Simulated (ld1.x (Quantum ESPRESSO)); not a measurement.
# Dy: generating and testing a TM potential

Do these settings give a usable potential? It is generated, then checked for transferability, scattering, ghosts and hardness.

Method: ld1.x (Quantum ESPRESSO) 7.5, PBEsol, scalar-relativistic.

15 further runs of the same task are left out: 6 that didn't finish, 9 set aside as unsound or not needed.

## 1. Starting point

The settings as typed:

* element: dysprosium (Dy, Z = 66)
* type: norm-conserving Troullier–Martins (Kleinman–Bylander form)
* frozen core: [Xe]
* valence charge: 12
* reference configuration: 4f10 5d0 6s2 6p0
* partial waves: 6p (bound, empty): rc 3.70 bohr; 5d (bound, empty): rc 3.55 bohr; 4f (bound): rc 1.15 bohr; 6s (bound): rc 3.15 bohr
* local potential: the s channel
* core correction: a·sin(br)/r model core inside 0.60 bohr

An earlier all-electron run gives the scale for the radii.

All-electron outer shells of the reference configuration (PBEsol, scalar-relativistic, ld1.x):

```json
{"shell": "5s", "level (eV)": "-48.96", "outermost node (bohr)": "0.63", "outermost maximum (bohr)": "1.16"}
{"shell": "5p", "level (eV)": "-25.38", "outermost node (bohr)": "0.67", "outermost maximum (bohr)": "1.33"}
{"shell": "6s", "level (eV)": "-3.76", "outermost node (bohr)": "1.57", "outermost maximum (bohr)": "3.48"}
{"shell": "4f", "level (eV)": "-3.15", "outermost node (bohr)": "–", "outermost maximum (bohr)": "0.54"}
{"shell": "5d", "level (eV)": "-1.19", "outermost node (bohr)": "0.76", "outermost maximum (bohr)": "2.11"}
{"shell": "6p", "level (eV)": "-1.14", "outermost node (bohr)": "1.93", "outermost maximum (bohr)": "4.76"}
```

## 2. Generation

Dy.in reads:

```
 &input
   title='Dy', zed=66., rel=1, dft='PBESOL', iswitch=3,
   config='[Xe] 4f10 5d0 6s2 6p0',
   nld=4, rlderiv=4.00, eminld=-2.0, emaxld=5.0, deld=0.02
 /
 &inputp
   pseudotype=2, tm=.true., lloc=0,
   nlcc=.true., rcore=0.60,
   file_pseudopw='Dy.UPF', file_wfcaegen='ae.wfc', file_wfcncgen='nc.wfc', file_beta='beta', file_chi='chi'
 /
4
6P  2  1   0.00   0.00  3.70  3.70  0.0
5D  3  2   0.00   0.00  3.55  3.55  0.0
4F  4  3  10.00   0.00  1.15  1.15  0.0
6S  1  0   2.00   0.00  3.15  3.15  0.0
 &test
   configts(1)='4f10 5d0 6s2 6p0'
 /
```

Started as:

```console
$ ld1.x < Dy.in > Dy.out
```

The output, Dy.out (without the banner and most projector matrices):

```text
     Program LD1 v.7.5
     --------------------------- All-electron run ----------------------------

     Dy
     scalar relativistic calculation

     atomic number is 66.00
     dft =PBESOL   lsd =0 sic =0 latt =0  beta=0.20 tr2=1.0E-14
     Exchange-correlation= PBESOL
                           (   1   4  10   8   0   0   0)
     mesh =1265 r(mesh) = 100.51885 a.u. xmin = -7.00 dx = 0.01250
     1 Ry =  13.60569312 eV, c = 137.03599908

     n l     nl                  e(Ry)          e(Ha)          e(eV)
     1 0     1S 1( 2.00)     -3942.5433     -1971.2716    -53641.0340
     2 0     2S 1( 2.00)      -656.5466      -328.2733     -8932.7717
     2 1     2P 1( 6.00)      -582.5863      -291.2931     -7926.4900
     3 0     3S 1( 2.00)      -146.1239       -73.0620     -1988.1171
     3 1     3P 1( 6.00)      -123.4238       -61.7119     -1679.2666
     4 0     4S 1( 2.00)       -28.8819       -14.4409      -392.9581
     4 1     4P 1( 6.00)       -21.4089       -10.7045      -291.2835
     3 2     3D 1(10.00)       -94.2315       -47.1158     -1282.0850
     5 0     5S 1( 2.00)        -3.5984        -1.7992       -48.9582
     5 1     5P 1( 6.00)        -1.8651        -0.9326       -25.3764
     4 2     4D 1(10.00)       -11.2374        -5.6187      -152.8924
     4 3     4F 1(10.00)        -0.2317        -0.1158        -3.1518
     5 2     5D 1( 0.00)        -0.0874        -0.0437        -1.1885
     6 0     6S 1( 2.00)        -0.2766        -0.1383        -3.7639
     6 1     6P 1( 0.00)        -0.0838        -0.0419        -1.1406

     final scf error:  8.7E-15 reached in  29 iterations

     Etot =  -24306.486801 Ry,  -12153.243401 Ha, -330706.600317 eV

     Ekin =   26224.062674 Ry,   13112.031337 Ha,  356796.549179 eV
     Encl =  -59494.316871 Ry,  -29747.158436 Ha, -809461.417915 eV
     Eh   =    9481.706575 Ry,    4740.853288 Ha,  129005.189943 eV
     Exc  =    -517.939179 Ry,    -258.969589 Ha,   -7046.921523 eV

     normalization and overlap integrals

     s(1S/1S) =  1.000000  <r> =   0.0211  <r2> =    0.0006  r(max) =   0.0134
     s(2S/2S) =  1.000000  <r> =   0.0898  <r2> =    0.0095  r(max) =   0.0760
     s(2P/2P) =  1.000000  <r> =   0.0795  <r2> =    0.0077  r(max) =   0.0614
     s(3S/3S) =  1.000000  <r> =   0.2346  <r2> =    0.0629  r(max) =   0.2145
     s(3P/3P) =  1.000000  <r> =   0.2335  <r2> =    0.0632  r(max) =   0.2118
     s(4S/4S) =  1.000000  <r> =   0.5300  <r2> =    0.3172  r(max) =   0.4955
     s(4P/4P) =  1.000000  <r> =   0.5618  <r2> =    0.3591  r(max) =   0.5145
     s(3D/3D) =  1.000000  <r> =   0.2121  <r2> =    0.0529  r(max) =   0.1734
     s(5S/5S) =  1.000000  <r> =   1.3009  <r2> =    1.9075  r(max) =   1.1593
     s(5P/5P) =  1.000000  <r> =   1.5468  <r2> =    2.7306  r(max) =   1.3302
     s(4D/4D) =  1.000000  <r> =   0.6099  <r2> =    0.4320  r(max) =   0.5341
     s(4F/4F) =  1.000001  <r> =   0.8816  <r2> =    1.0927  r(max) =   0.5408
     s(5D/5D) =  1.000000  <r> =   3.4808  <r2> =   15.6778  r(max) =   2.1124
     s(6S/6S) =  1.000000  <r> =   4.0953  <r2> =   19.1091  r(max) =   3.4828
     s(6P/6P) =  1.000000  <r> =   5.8782  <r2> =   40.0272  r(max) =   4.7605

     ------------------------ End of All-electron run ------------------------

     --------------------- Generating NC pseudopotential ---------------------

      Generating local pot.: lloc=0, matching radius rcloc =   3.1500

      Computing core charge for nlcc:

       r > 0.61 : true rho core
       r < 0.61 : rho core = a sin(br)/r    a=  89.83  b=   4.00

      Integrated core pseudo-charge :  29.13

      Wfc   6P  rcut= 3.707  Using Troullier-Martins method

      Wfc   5D  rcut= 3.527  Using Troullier-Martins method

      Wfc   4F  rcut= 1.145  Using Troullier-Martins method

     ------------------- End of pseudopotential generation -------------------

     [... the all-electron block is printed once more ...]


     Computing logarithmic derivative in   4.02134

       Warning: n=4, l=3 expected 0 nodes, found 1
       Setting wfc to zero for this iteration
       (This warning will only be printed once per wavefunction)

     Computing logarithmic derivative in   4.02134
     Computing the partial wave expansion
       no projector for channel:   0
     R is outside the sphere for l=    1 j= 0.00
     R is outside the sphere for l=    2 j= 0.00
     R is outside the sphere for l=    3 j= 0.00

     ---------------------- Testing the pseudopotential ----------------------

     Dy
     scalar relativistic calculation

     atomic number is 66.00   valence charge is 12.00
     dft =PBESOL   lsd =0 sic =0 latt =0  beta=0.20 tr2=1.0E-14
     mesh =1265 r(mesh) = 100.51885 xmin = -7.00 dx = 0.01250

     n l     nl             e AE (Ry)        e PS (Ry)    De AE-PS (Ry)
     4 3     4F   1(10.00)       -0.23166       -0.23163       -0.00002
     3 2     5D   1( 0.00)       -0.08735       -0.08735        0.00000
     1 0     6S   1( 2.00)       -0.27664       -0.27664        0.00000
     2 1     6P   1( 0.00)       -0.08383       -0.08383       -0.00000

     eps = 7.1E-15  iter = 12

     Etot =  -24306.486801 Ry,  -12153.243401 Ha, -330706.600317 eV
     Etotps =  -197.847126 Ry,     -98.923563 Ha,   -2691.847280 eV

     Ekin =     325.079591 Ry,     162.539795 Ha,    4422.933153 eV
     Encl =    -182.870719 Ry,     -91.435359 Ha,   -2488.082882 eV
     Ehrt =     116.303326 Ry,      58.151663 Ha,    1582.387362 eV
     Ecxc =    -113.821644 Ry,     -56.910822 Ha,   -1548.622358 eV
     (Ecc =     -80.493389 Ry,     -40.246695 Ha,   -1095.168355 eV)
     Epseu=    -342.537680 Ry,    -171.268840 Ha,   -4660.462556 eV

     ---------------------- End of pseudopotential test ----------------------
```

Run time: 1.8 s. Hardware: 1 thread of Neoverse-V2, shared host. (Generation and the later configuration tests together.)

Partial waves on a coarse radial grid (AE all-electron, PS pseudo):

| r (bohr) | 5d AE | 5d PS | 6s AE | 6s PS |
| --- | --- | --- | --- | --- |
| 0.185 | 0.0988 | 0.0022 | -0.1012 | 0.0108 |
| 0.370 | -0.1702 | 0.0169 | 0.1364 | 0.0224 |
| 0.555 | -0.1784 | 0.0530 | 0.0639 | 0.0356 |
| 0.740 | -0.0224 | 0.1134 | -0.1308 | 0.0514 |
| 0.925 | 0.1516 | 0.1941 | -0.2372 | 0.0709 |
| 1.110 | 0.2935 | 0.2853 | -0.2364 | 0.0952 |
| 1.295 | 0.3955 | 0.3745 | -0.1646 | 0.1255 |
| 1.480 | 0.4632 | 0.4504 | -0.0583 | 0.1625 |
| 1.665 | 0.5046 | 0.5057 | 0.0573 | 0.2065 |
| 1.850 | 0.5267 | 0.5386 | 0.1674 | 0.2568 |
| 2.035 | 0.5354 | 0.5518 | 0.2647 | 0.3112 |
| 2.220 | 0.5349 | 0.5503 | 0.3464 | 0.3666 |
| 2.405 | 0.5284 | 0.5398 | 0.4121 | 0.4189 |
| 2.590 | 0.5182 | 0.5249 | 0.4630 | 0.4646 |
| 2.775 | 0.5057 | 0.5088 | 0.5008 | 0.5009 |
| 2.960 | 0.4919 | 0.4929 | 0.5272 | 0.5272 |
| 3.145 | 0.4774 | 0.4776 | 0.5439 | 0.5439 |
| 3.330 | 0.4624 | 0.4625 | 0.5524 | 0.5524 |
| 3.515 | 0.4472 | 0.4472 | 0.5538 | 0.5538 |
| 3.700 | 0.4317 | 0.4317 | 0.5493 | 0.5493 |
| 3.885 | 0.4160 | 0.4160 | 0.5398 | 0.5398 |
| 4.070 | 0.4002 | 0.4002 | 0.5264 | 0.5264 |
| 4.255 | 0.3844 | 0.3844 | 0.5099 | 0.5099 |
| 4.440 | 0.3686 | 0.3686 | 0.4908 | 0.4908 |
| 4.625 | 0.3529 | 0.3529 | 0.4699 | 0.4699 |
| 4.810 | 0.3373 | 0.3373 | 0.4477 | 0.4477 |

[end of part 1 of 2]
